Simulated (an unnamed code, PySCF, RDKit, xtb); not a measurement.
# Isomers of C2H6F2Zr, a sample narrowed down, part 2 of 2

Which of a sample of isomers of C2H6F2Zr is the most stable in the gas at 298.15 K, and what are its properties? The sample is small against all isomers, and the most stable one of this formula need not be in it. One structure proposed beforehand is put among the starts (marked given), to see whether the search confirms or beats it.

xtb, the unnamed code and PySCF; isolated molecules. The steps go on from the part before.

**11. c751 at CCSD(T)/def2-SVP**

input.yaml reads:

```yaml
crystal:
  periodic: [false, false, false]
  atoms:
    - {symbol: C, position_ang: [-1.247127, 0.468072, 0.495393]}
    - {symbol: C, position_ang: [0.925752, -0.796929, 0.570991]}
    - {symbol: F, position_ang: [-0.487191, -0.066602, -2.807354]}
    - {symbol: F, position_ang: [1.676340, 2.029474, -1.224012]}
    - {symbol: Zr, position_ang: [0.363639, 0.630539, -1.235577]}
    - {symbol: H, position_ang: [-1.064148, 1.382196, 1.079858]}
    - {symbol: H, position_ang: [-2.026514, 0.623682, -0.276390]}
    - {symbol: H, position_ang: [-1.499481, -0.380358, 1.139694]}
    - {symbol: H, position_ang: [0.672753, -0.715510, 1.633157]}
    - {symbol: H, position_ang: [1.985849, -0.526986, 0.395440]}
    - {symbol: H, position_ang: [0.687609, -1.794190, 0.171438]}
basis:
  gaussian:
    orbitals: def2-SVP
correlation:
  method: ccsd_t
  frozen_orbitals: {Zr: 0, H: 0, F: 1, C: 1}
scf:
  omitted_lower_state_checks: [cluster_reference]
magnetization:
  spin_polarized: true
  initial_magnetization: 2
```

Launch:

```sh
$ dft run input.yaml --threads 2 --pin off --max-ram 5220MiB --events-out events.jsonl --progress --plain --runs-dir runs
```

The log of the run, cut to the lines that bear on the results:

```text
Warning: RAYON_NUM_THREADS=2 ignored (pool sized by the plan → 2); use --threads N
Functional definition: HF
  name "HF"
[...]
1188 factors; integrals over basis functions are off by at most 1.5e-3 eV
[...]
mean field -8829.33324155 eV, -324.4720118898 hartree, gradient 2.5e-6 eV, S^2 2.027940; 6 other end points of the search recorded, 0 dependent functions left out
4 core orbitals not correlated: weight in the atoms' cores, before any rotation towards them, 1.000 or more for the frozen orbitals, at most 0.000 for the correlated occupied ones
reference -8829.33324155 eV, -324.4720118898 hartree; 21, 19 occupied and 92, 94 virtual orbitals, 1188 factors
second order -24.44370306 eV of doubles, -0.00000000 eV of singles
cycle   1  -24.66922602 eV  change   -2.3e-1 eV  update   1.5e-1
[...]
cycle  13  -25.55850602 eV  change   -1.4e-5 eV  update   4.5e-5
perturbative correction -0.71789428 eV, -0.0263821282 hartree
Total energy: -8855.60964184 eV, -325.4376517899 hartree
Checks for a lower state left out: cluster_reference
```

It took 2.4 min on 2 threads of Arm Neoverse V1, shared host; peak memory 1.9 GiB.

**12. Putting it together**

Energies in kcal/mol from c545d; G adds the thermal terms to the CCSD(T)/def2-SVP + MP2/def2-TZVPP - MP2/def2-SVP energy. The columns left of the relaxed level are at the tight-binding geometries.

```csv
label,SMILES,spin,HF/STO-3G,r2SCAN-D4/def2-SVP,PBE0-D4/def2-SVP,HF/def2-SVP,MP2/def2-SVP,CCSD(T)/def2-SVP + MP2/def2-TZVPP - MP2/def2-SVP,G,share at equilibrium,T1
c545d,[CH3][Zr]([CH3])([F])[F],singlet,0.0,0.0,0.0,0.0,0.0,0.0,0.0,100.0 %,0.016
c751,[CH3][Zr]([CH3])([F])[F] ‡,triplet,102.5,84.0,71.0,66.4,78.2,72.8,72.0,< 0.1 %,0.021
```

‡ marks the bonded skeleton alone, with all bonds drawn single: no Lewis structure was assigned that passes a check against the bond lengths.

Lowest found: c545d, `[CH3][Zr]([CH3])([F])[F]`, a singlet. Bond lengths: C1–Zr5 2.206 Å, C2–Zr5 2.206 Å, F3–Zr5 1.905 Å, F4–Zr5 1.905 Å, C1–H6 1.106 Å, C1–H7 1.105 Å, C1–H8 1.106 Å, C2–H9 1.105 Å, C2–H10 1.106 Å, C2–H11 1.106 Å. Some angles: C1–Zr5–C2 104.9°, C1–Zr5–F3 108.7°, C1–Zr5–F4 108.8°, C2–Zr5–F3 108.8°, C2–Zr5–F4 108.7°, F3–Zr5–F4 116.3°, Zr5–C1–H6 110.6°, Zr5–C1–H7 112.8°, Zr5–C1–H8 110.7°, Zr5–C2–H9 112.8°.

```xyz
11

C    -1.6395    3.2179   -1.3565
C    -2.3558    0.0394   -2.6316
F    -0.7694    0.4365    0.2884
F    -3.9030    1.2216    0.0898
Zr   -2.1913    1.1712   -0.7450
H    -0.6894    3.2112   -1.9218
H    -1.5098    3.9010   -0.4979
H    -2.4168    3.6520   -2.0119
H    -2.6450   -1.0153   -2.4744
H    -1.3921    0.0423   -3.1733
H    -3.1142    0.4964   -3.2935
```

**13. Density, orbitals and dipole (PBE0/def2-TZVPD)**

input.yaml reads:

```yaml
crystal:
  periodic: [false, false, false]
  atoms:
    - symbol: C
      position_ang: [-1.639466, 3.217883, -1.356467]
    - symbol: C
      position_ang: [-2.355770, 0.039363, -2.631570]
    - symbol: F
      position_ang: [-0.769412, 0.436549, 0.288369]
    - symbol: F
      position_ang: [-3.903032, 1.221642, 0.089817]
    - symbol: Zr
      position_ang: [-2.191323, 1.171210, -0.744973]
    - symbol: H
      position_ang: [-0.689354, 3.211186, -1.921793]
    - symbol: H
      position_ang: [-1.509817, 3.901037, -0.497900]
    - symbol: H
      position_ang: [-2.416790, 3.651955, -2.011851]
    - symbol: H
      position_ang: [-2.645017, -1.015288, -2.474399]
    - symbol: H
      position_ang: [-1.392082, 0.042286, -3.173327]
    - symbol: H
      position_ang: [-3.114219, 0.496441, -3.293520]
basis:
  gaussian:
    orbitals: def2-TZVPD
hamiltonian:
  xc: {name: PBE0}
output: {forces: true, orbitals: {seedname: orbitals}}
```

Launch:

```sh
$ dft run input.yaml --threads 2 --pin off --max-ram 5220MiB --events-out events.jsonl --progress --plain --runs-dir runs
```

The log of the run, cut to the lines that bear on the results:

```text
Warning: RAYON_NUM_THREADS=2 ignored (pool sized by the plan → 2); use --threads N
[... 2 set-up lines as earlier in the session ...]
[...]
1447 factors; their error is unknown
[...]
mean field -8885.93241297 eV, -326.5519930755 hartree, gradient 2.0e-5 eV, S^2 0.000000; 0 other end points of the search recorded, 0 dependent functions left out
[...]
reference -8885.93246291 eV, -326.5519949107 hartree; 24, 24 occupied and 224, 224 virtual orbitals, 1447 factors
Total energy: -8885.93246291 eV, -326.5519949107 hartree
Atom 0 at    -1.639466     3.217883    -1.356467 Å, force     0.086062     0.321352    -0.082059 eV/Å
Atom 1 at    -2.355770     0.039363    -2.631570 Å, force    -0.028590    -0.186714    -0.285929 eV/Å
Atom 2 at    -0.769412     0.436549     0.288369 Å, force     0.014508    -0.019542     0.040751 eV/Å
Atom 3 at    -3.903032     1.221642     0.089817 Å, force    -0.026573    -0.009247     0.038085 eV/Å
Atom 4 at    -2.191323     1.171210    -0.744973 Å, force     0.005181     0.012709    -0.035293 eV/Å
Atom 5 at    -0.689354     3.211186    -1.921793 Å, force    -0.236905     0.008789     0.138514 eV/Å
Atom 6 at    -1.509817     3.901037    -0.497900 Å, force    -0.032238    -0.171964    -0.220280 eV/Å
Atom 7 at    -2.416790     3.651955    -2.011851 Å, force     0.197340    -0.102393     0.161200 eV/Å
Atom 8 at    -2.645017    -1.015288    -2.474399 Å, force     0.073744     0.268255    -0.042657 eV/Å
Atom 9 at    -1.392082     0.042286    -3.173327 Å, force    -0.242900    -0.003533     0.128998 eV/Å
Atom 10 at    -3.114219     0.496441    -3.293520 Å, force     0.190372    -0.117712     0.158669 eV/Å
Dipole moment:     0.039893     0.094176    -0.257057 e Å
```

Wall time 11 s (2 threads of Arm Neoverse V1, shared host); peak memory 0.72 GiB.

**14. Electronic excitations (TD-PBE0/def2-SVPD)**

An in-house driver calls PySCF's response routines at TD-PBE0/def2-SVPD; it has no typed input.

The log of the run:

```text
coarse grid: 44000 points
cycle   1  E = -325.8574651052  dE = -6.129e+00  |g| = 1.111e+00  |ddm| = 5.002e+00
cycle   2  E = -325.8879223301  dE = -3.046e-02  |g| = 1.110e+00  |ddm| = 3.444e+00
cycle   3  E = -326.2235871191  dE = -3.357e-01  |g| = 1.142e-01  |ddm| = 1.745e+00
cycle   4  E = -326.2224864876  dE =  1.101e-03  |g| = 1.444e-01  |ddm| = 2.556e-01
cycle   5  E = -326.2263420081  dE = -3.856e-03  |g| = 1.182e-02  |ddm| = 1.117e-01
cycle   6  E = -326.2263683323  dE = -2.632e-05  |g| = 3.062e-03  |ddm| = 1.346e-02
cycle   7  E = -326.2263706976  dE = -2.365e-06  |g| = 1.017e-03  |ddm| = 4.381e-03
final grid: 92264 points
cycle   8  E = -326.2264246219  dE = -4.576e-09  |g| = 1.451e-03  |ddm| = 7.042e-03
cycle   9  E = -326.2264239394  dE =  6.825e-07  |g| = 2.167e-03  |ddm| = 4.013e-03
cycle  10  E = -326.2264251779  dE = -1.239e-06  |g| = 1.646e-04  |ddm| = 2.398e-03
cycle  11  E = -326.2264251829  dE = -4.985e-09  |g| = 2.570e-05  |ddm| = 1.332e-04
cycle  12  E = -326.2264251830  dE = -1.231e-10  |g| = 5.635e-06  |ddm| = 2.740e-05
converged SCF energy = -326.2264251830

Static polarisability (au): isotropic 67.374, principal 57.731 66.001 78.389

Singlet excitations
state   eV       nm        f      main configurations
  1   4.7063    263.4   0.00022   H->L 0.99
  2   5.1511    240.7   0.00680   H-1->L 0.99
  3   5.2117    237.9   0.00288   H->L+1 0.99
  4   5.3495    231.8   0.00000   H-1->L+1 0.99
  5   6.4405    192.5   0.00000   H->L+4 0.98
  6   6.5963    188.0   0.00044   H->L+2 0.82, H->L+5 0.13
  7   6.6243    187.2   0.01356   H-1->L+4 0.98
  8   6.7005    185.0   0.00004   H->L+3 0.57, H-1->L+2 0.34

Triplet excitations (Tamm-Dancoff, eV): 4.3503 4.5789 4.7508
```

The roots found:

```csv
excited state,energy (eV),strength
1,4.706,0.0002
2,5.151,0.0068
3,5.212,0.0029
4,5.349,0.0000
5,6.441,0.0000
6,6.596,0.0004
7,6.624,0.0136
8,6.700,0.0000
```

**15. The cation at the same geometry (PBE0/def2-TZVPD)**

Changes to input.yaml since step 13:

```diff
@@ -26,6 +26,5 @@
 basis:
-  gaussian:
-    orbitals: def2-TZVPD
-hamiltonian:
-  xc: {name: PBE0}
-output: {forces: true, orbitals: {seedname: orbitals}}
+  gaussian: {orbitals: def2-TZVPD}
+total_charge: 1
+magnetization: {spin_polarized: true, initial_magnetization: 1}
+hamiltonian: {xc: pbe0}
```

Launch:

```sh
$ dft run input.yaml --threads 2 --pin off --max-ram 5220MiB --events-out events.jsonl --progress --plain --runs-dir runs
```

The log of the run:

```text
Warning: RAYON_NUM_THREADS=2 ignored (pool sized by the plan → 2); use --threads N
[... 2 set-up lines as earlier in the session ...]
  parameter a = 0.25
  parameter kappa = 0.804
  parameter beta = 0.06672455060314922
  exchange = (1 - a)*pbe_x(kappa = kappa, mu = beta*pi^2/3) + a*exact_x
  correlation = pbe_c(beta = beta)
1447 factors; their error is unknown
mean field evaluation 1: about -8855.4916 eV, gradient 7.7e1 eV
mean field evaluation 2: about -8711.4258 eV, gradient 2.2e2 eV
mean field evaluation 4: about -8875.1583 eV, gradient 1.5e1 eV
mean field evaluation 8: about -8875.9213 eV, gradient 3.3e-1 eV
mean field evaluation 16: about -8875.9437 eV, gradient 1.1e-3 eV
mean field evaluation 32: about -8875.7864 eV, gradient 4.6e0 eV
mean field -8875.94374496 eV, -326.1849162964 hartree, gradient 1.8e-5 eV, S^2 0.760830; 2 other end points of the search recorded, 0 dependent functions left out
reference -8875.94379201 eV, -326.1849180256 hartree; 24, 23 occupied and 224, 225 virtual orbitals, 1447 factors
Total energy: -8875.94379201 eV, -326.1849180256 hartree
```

Run time: 20 s. Hardware: 2 threads of Arm Neoverse V1, shared host; peak memory 0.85 GiB.

Difference from the parent: 9.99 eV.

**16. The anion at the same geometry (PBE0/def2-TZVPD)**

Changes to input.yaml since step 15:

```diff
@@ -26,5 +26,11 @@
 basis:
-  gaussian: {orbitals: def2-TZVPD}
-total_charge: 1
-magnetization: {spin_polarized: true, initial_magnetization: 1}
-hamiltonian: {xc: pbe0}
+  gaussian:
+    orbitals: def2-TZVPD
+total_charge: -1
+magnetization:
+  spin_polarized: true
+  initial_magnetization: 1
+hamiltonian:
+  xc: pbe0
+scf:
+  lower_state_search: "off"
```

Launch:

```sh
$ dft run input.yaml --threads 2 --pin off --max-ram 5220MiB --events-out events.jsonl --progress --plain --runs-dir runs
```

The log of the run, cut to the lines that bear on the results:

```text
Warning: RAYON_NUM_THREADS=2 ignored (pool sized by the plan → 2); use --threads N
[... 2 set-up lines as earlier in the session ...]
[...]
1447 factors; their error is unknown
[...]
mean field -8885.41051440 eV, -326.5328136565 hartree, gradient 9.6e-6 eV, S^2 0.752399; 0 other end points of the search recorded, 0 dependent functions left out
reference -8885.41056762 eV, -326.5328156123 hartree; 25, 24 occupied and 223, 224 virtual orbitals, 1447 factors
Total energy: -8885.41056762 eV, -326.5328156123 hartree
Checks for a lower state left out: stability, starts, cluster_reference, orbital_swaps, neighbouring_geometries, increment
```

Wall time 12 s (2 threads of Arm Neoverse V1, shared host); peak memory 0.77 GiB.

Parent less the species with the added electron: -0.52 eV. The extra electron isn't bound at this geometry, so the number measures the basis, not the molecule.

**17. The triplet at the same geometry (PBE0/def2-TZVPD)**

input.yaml reads:

```yaml
crystal:
  periodic: [false, false, false]
  atoms:
    - {symbol: C, position_ang: [-1.639466, 3.217883, -1.356467]}
    - {symbol: C, position_ang: [-2.355770, 0.039363, -2.631570]}
    - {symbol: F, position_ang: [-0.769412, 0.436549, 0.288369]}
    - {symbol: F, position_ang: [-3.903032, 1.221642, 0.089817]}
    - {symbol: Zr, position_ang: [-2.191323, 1.171210, -0.744973]}
    - {symbol: H, position_ang: [-0.689354, 3.211186, -1.921793]}
    - {symbol: H, position_ang: [-1.509817, 3.901037, -0.497900]}
    - {symbol: H, position_ang: [-2.416790, 3.651955, -2.011851]}
    - {symbol: H, position_ang: [-2.645017, -1.015288, -2.474399]}
    - {symbol: H, position_ang: [-1.392082, 0.042286, -3.173327]}
    - {symbol: H, position_ang: [-3.114219, 0.496441, -3.293520]}
basis:
  gaussian:
    orbitals: def2-TZVPD
hamiltonian:
  xc: {name: PBE0}
magnetization:
  spin_polarized: true
  initial_magnetization: 2
```

Launch:

```sh
$ dft run input.yaml --threads 2 --pin off --max-ram 5220MiB --events-out events.jsonl --progress --plain --runs-dir runs
```

The log of the run, cut to the lines that bear on the results:

```text
Warning: RAYON_NUM_THREADS=2 ignored (pool sized by the plan → 2); use --threads N
[... 7 set-up lines as earlier in the session ...]
1447 factors; their error is unknown
mean field evaluation 1: about -8870.7986 eV, gradient 5.3e1 eV
mean field evaluation 2: about -8858.3024 eV, gradient 8.2e1 eV
mean field evaluation 4: about -8881.5247 eV, gradient 3.0e0 eV
mean field evaluation 8: about -8881.5629 eV, gradient 4.1e-1 eV
mean field evaluation 16: about -8881.5866 eV, gradient 6.2e-4 eV
mean field evaluation 32: about -8881.5183 eV, gradient 1.2e0 eV
mean field -8881.58663351 eV, -326.3922886257 hartree, gradient 2.2e-5 eV, S^2 2.006894; 4 other end points of the search recorded, 0 dependent functions left out
reference -8881.58668280 eV, -326.3922904373 hartree; 25, 23 occupied and 223, 225 virtual orbitals, 1447 factors
Total energy: -8881.58668280 eV, -326.3922904373 hartree
```

Run time: 25 s. Hardware: 2 threads of Arm Neoverse V1, shared host; peak memory 0.85 GiB.

It lies 4.35 eV above the singlet.

**18. What came out**

This closing draws on all 2 parts.

```
                                           quantity                                                                   value
                             lowest structure found                                       [CH3][Zr]([CH3])([F])[F], singlet
                                      next finalist          [CH3][Zr]([CH3])([F])[F] ‡, triplet, 72.0 kcal/mol higher in G
          share at equilibrium, among the finalists                                                                 100.0 %
                                             funnel  10 starts, 4 minima at GFN2-xTB, 5 screening runs, 3 relaxed, 2 ranked
                    dipole moment (PBE0/def2-TZVPD)                                                                  1.33 D
                      HOMO energy (PBE0/def2-TZVPD)                                                                -8.00 eV
                      LUMO energy (PBE0/def2-TZVPD)                                                                -1.35 eV
                    HOMO–LUMO gap (PBE0/def2-TZVPD)                                                                 6.65 eV
              lowest excitation (TD-PBE0/def2-SVPD)                                                     4.71 eV (f = 0.000)
       strongest of the states computed, same level                                                     6.62 eV (f = 0.014)
lowest triplet excitation, same level, Tamm-Dancoff                                                                 4.35 eV
                         vertical ionisation energy                                                                 9.99 eV
                         vertical electron affinity                      -0.52 eV (unbound: the value depends on the basis)
                      vertical triplet less singlet                                                                +4.35 eV
```

The lowest structure found is `[CH3][Zr]([CH3])([F])[F]`. Among the finalists first place is clear (72.0 kcal/mol); structures outside the list aren't covered. HF/STO-3G, r2SCAN-D4/def2-SVP, PBE0-D4/def2-SVP, HF/def2-SVP and MP2/def2-SVP already put its bonding pattern lowest among the structures in one piece. Spin-orbit coupling, which matters for elements this heavy, is left out. The structure proposed beforehand is the winner. The search is not exhaustive (a finite list of starts, one conformer a finalist), so a lower isomer can't be ruled out. Only 1 drawn pattern was tried, so whole families of isomers are missing, and the result ranks this sample alone. The lowest isomer need not be the one that is made and kept in a bottle, which depends on barriers.

‡ marks the bonded skeleton alone, with all bonds drawn single: no Lewis structure was assigned that passes a check against the bond lengths.
